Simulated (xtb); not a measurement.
# CH3GeNS (SMILES [H][Ge]([H])([H])[N]=C=S): GFN0-xTB

Aim: the energy change on altering one bond length of CH3GeNS at GFN0-xTB, from 2 runs. 

The results are computed with xtb 6.7.1.

16 further runs of the same task are left out: 16 set aside as unsound or not needed.

### 1 The structure to begin with

The species is CH3GeNS (7 atoms), meant as a singlet with charge 0. SMILES: `[H][Ge]([H])([H])[N]=C=S`. Geometry: a GFN2-xTB relaxation, a rough one for these elements and not checked as a minimum.

Bond lengths: Ge1–N2 1.784 Å, N2–C3 1.193 Å, C3–S4 1.551 Å, Ge1–H5 1.492 Å, Ge1–H6 1.492 Å, Ge1–H7 1.492 Å. Angles: Ge1–N2–C3 178.5°, N2–C3–S4 179.7°, N2–Ge1–H5 106.0°, N2–Ge1–H6 105.7°, N2–Ge1–H7 106.0°, H5–Ge1–H6 112.8°, H5–Ge1–H7 112.9°, H6–Ge1–H7 112.8°.

### 2 Energy and gradient at GFN0-xTB

Input file .CHRG:

```
0
```

Input file .UHF:

```
0
```

Input file mol.coord:

```
$coord
     -0.003344815241     -0.003439301547     -2.177342440794  ge
     -0.023394809423      0.031539529020      1.193532123052  n
      0.003533787853      0.010015548461      3.448239951388  c
      0.023716062864     -0.011735199234      6.379942163872  s
      2.712947516296     -0.002173185043     -2.936521014101  h
     -1.360772885082      2.336608558577     -2.971594330974  h
     -1.352684857268     -2.360815950234     -2.936256452444  h
$end
```

Started as:

```bash
$ xtb --grad --gfn 0 -- mol.coord | tee xtb.out
```

What it wrote, cut to the lines that bear on the results:

```text
* xtb version 6.7.1
[...]
          :  # basis functions                  34          :
[...]
          :  # electrons                        22          :
[...]
 Zeroth order Hamiltonian       ...        0 min,  0.000 sec (  7.327%)
[...]
         ::                     SUMMARY                     ::
         :::::::::::::::::::::::::::::::::::::::::::::::::::::
         :: total energy             -12.086327258905 Eh    ::
         :: gradient norm              0.019928834753 Eh/a0 ::
         :: HOMO-LUMO gap              4.468660288676 eV    ::
         ::.................................................::
         :: H0 energy                -12.077500202839 Eh    ::
         :: repulsion energy           0.150675794205 Eh    ::
         :: electrostat energy        -0.147421268969 Eh    ::
         :: -> Gsolv                   0.000000000000 Eh    ::
         ::    -> Gsasa                0.000000000000 Eh    ::
         ::    -> Gshift               0.000000000000 Eh    ::
         :: dispersion energy         -0.001703950842 Eh    ::
         :: short-range corr.         -0.010377630459 Eh    ::
         :: add. restraining           0.000000000000 Eh    ::
         :: total charge               0.000000000000 e     ::
         :::::::::::::::::::::::::::::::::::::::::::::::::::::
[...]
        11        2.0000           -0.4179223             -11.3722 (HOMO)
        12                         -0.2537021              -6.9036 (LUMO)
[...]
     #   Z          covCN         q      C6AA      α(0)
     1  32          3.663     0.742   171.723    23.383
     2   7          1.765    -0.856    47.940    10.288
     3   6          1.897     0.446    22.091     7.582
     4  16          0.996    -0.124   144.087    20.306
     5   1          0.939    -0.070     4.599     3.353
     6   1          0.940    -0.069     4.575     3.344
     7   1          0.939    -0.069     4.596     3.352
[...]
     #   Z sym  total        # sym  WBO       # sym  WBO       # sym  WBO
 ---------------------------------------------------------------------------
     1  32      3.747 --     2      0.954     6      0.902     7      0.902
                             5      0.902
     2   7      3.307 --     3      1.989     1      0.954     4      0.311
     3   6      3.858 --     2      1.989     4      1.808
     4  16      2.172 --     3      1.808     2      0.311
     5   1      0.971 --     1      0.902
     6   1      0.971 --     1      0.902
     7   1      0.971 --     1      0.902
 ---------------------------------------------------------------------------
[...]
          | TOTAL ENERGY              -12.086327258905 Eh   |
          | GRADIENT NORM               0.019928834753 Eh/α |
          | HOMO-LUMO GAP               4.468660288676 eV   |
           -------------------------------------------------
[...]
```

Standard error:

```text
normal termination of xtb
```

It took 0.032 s on 1 thread of Arm Neoverse N1, shared host.

### 3 The distorted shape at the same level

Input file struc.xyz:

```xyz
7
CH3GeNS
Ge    -0.72044200    -0.00215500    -0.95133800
N     -0.73105200     0.01635500     0.83245200
C     -0.71680200     0.00496500     2.02559200
S     -0.70612200    -0.00654500     3.57698200
H      1.43563000    -0.00115000    -1.55394000
H     -1.43876200     1.23614500    -1.37163800
H     -1.43448200    -1.24962500    -1.35293800
```

Started as:

```bash
$ xtb --gfn0 --grad -- struc.xyz > run.log
```

What it wrote, cut to the lines that bear on the results:

```text
* xtb version 6.7.1
[...]
[WARNING] Please study the warnings concerning your input carefully
-1- prog_main_parseArguments: The use of '--gfn0' is discouraged, please use '--gfn 0' next time
########################################################################
[...]
          :  # basis functions                  34          :
[...]
          :  # electrons                        22          :
[...]
 Zeroth order Hamiltonian       ...        0 min,  0.000 sec (  6.236%)
[...]
         ::                     SUMMARY                     ::
         :::::::::::::::::::::::::::::::::::::::::::::::::::::
         :: total energy             -12.029014477350 Eh    ::
         :: gradient norm              0.061600835541 Eh/a0 ::
         :: HOMO-LUMO gap              3.320566016364 eV    ::
         ::.................................................::
         :: H0 energy                -12.016139938659 Eh    ::
         :: repulsion energy           0.140841469244 Eh    ::
         :: electrostat energy        -0.141431217200 Eh    ::
         :: -> Gsolv                   0.000000000000 Eh    ::
         ::    -> Gsasa                0.000000000000 Eh    ::
         ::    -> Gshift               0.000000000000 Eh    ::
         :: dispersion energy         -0.001907160276 Eh    ::
         :: short-range corr.         -0.010377630459 Eh    ::
         :: add. restraining           0.000000000000 Eh    ::
         :: total charge               0.000000000000 e     ::
         :::::::::::::::::::::::::::::::::::::::::::::::::::::
[...]
        11        2.0000           -0.4180015             -11.3744 (HOMO)
        12                         -0.2959729              -8.0538 (LUMO)
[...]
     #   Z          covCN         q      C6AA      α(0)
     1  32          2.744     0.706   215.618    28.430
     2   7          1.765    -0.859    48.043    10.299
     3   6          1.897     0.444    22.129     7.589
     4  16          0.996    -0.128   144.255    20.318
     5   1          0.020    -0.027     8.884     5.450
     6   1          0.940    -0.068     4.562     3.339
     7   1          0.939    -0.069     4.583     3.347
[...]
          | TOTAL ENERGY              -12.029014477350 Eh   |
          | GRADIENT NORM               0.061600835541 Eh/α |
          | HOMO-LUMO GAP               3.320566016364 eV   |
           -------------------------------------------------
[...]
```

Standard error:

```text
normal termination of xtb
```

Wall time 0.037 s (1 thread of Arm Neoverse N1, shared host).

### 4 Summary of results

Level: GFN0-xTB.

```
                                                          quantity         value
                                         first shape: total energy  -12.08633 Eh
                                        first shape: dipole moment        2.94 D
                                          first shape: HOMO energy     -11.37 eV
                                          first shape: LUMO energy      -6.90 eV
                                        first shape: HOMO–LUMO gap       4.47 eV
                                    first shape: dispersion energy  -4.47 kJ/mol
                             first shape: largest force on an atom    0.796 eV/Å
                       first shape: mean polarisability (D4 model)    71.6 bohr³
                                     distorted shape: total energy  -12.02901 Eh
                                    distorted shape: dipole moment        3.91 D
                                      distorted shape: HOMO energy     -11.37 eV
                                      distorted shape: LUMO energy      -8.05 eV
                                    distorted shape: HOMO–LUMO gap       3.32 eV
                                distorted shape: dispersion energy  -5.01 kJ/mol
                         distorted shape: largest force on an atom    2.163 eV/Å
                   distorted shape: mean polarisability (D4 model)    78.8 bohr³
energy change with the Ge1–H5 bond stretched from 1.492 to 2.239 Å      1.560 eV
```

In words: With the Ge1–H5 bond stretched from 1.492 to 2.239 Å the energy rises by 1.56 eV (150 kJ/mol). The first shape isn't relaxed at this level, so the change isn't measured from a minimum. The largest force (first shape) is 0.80 eV/Å: the shape isn't a stationary point for this species at this level.
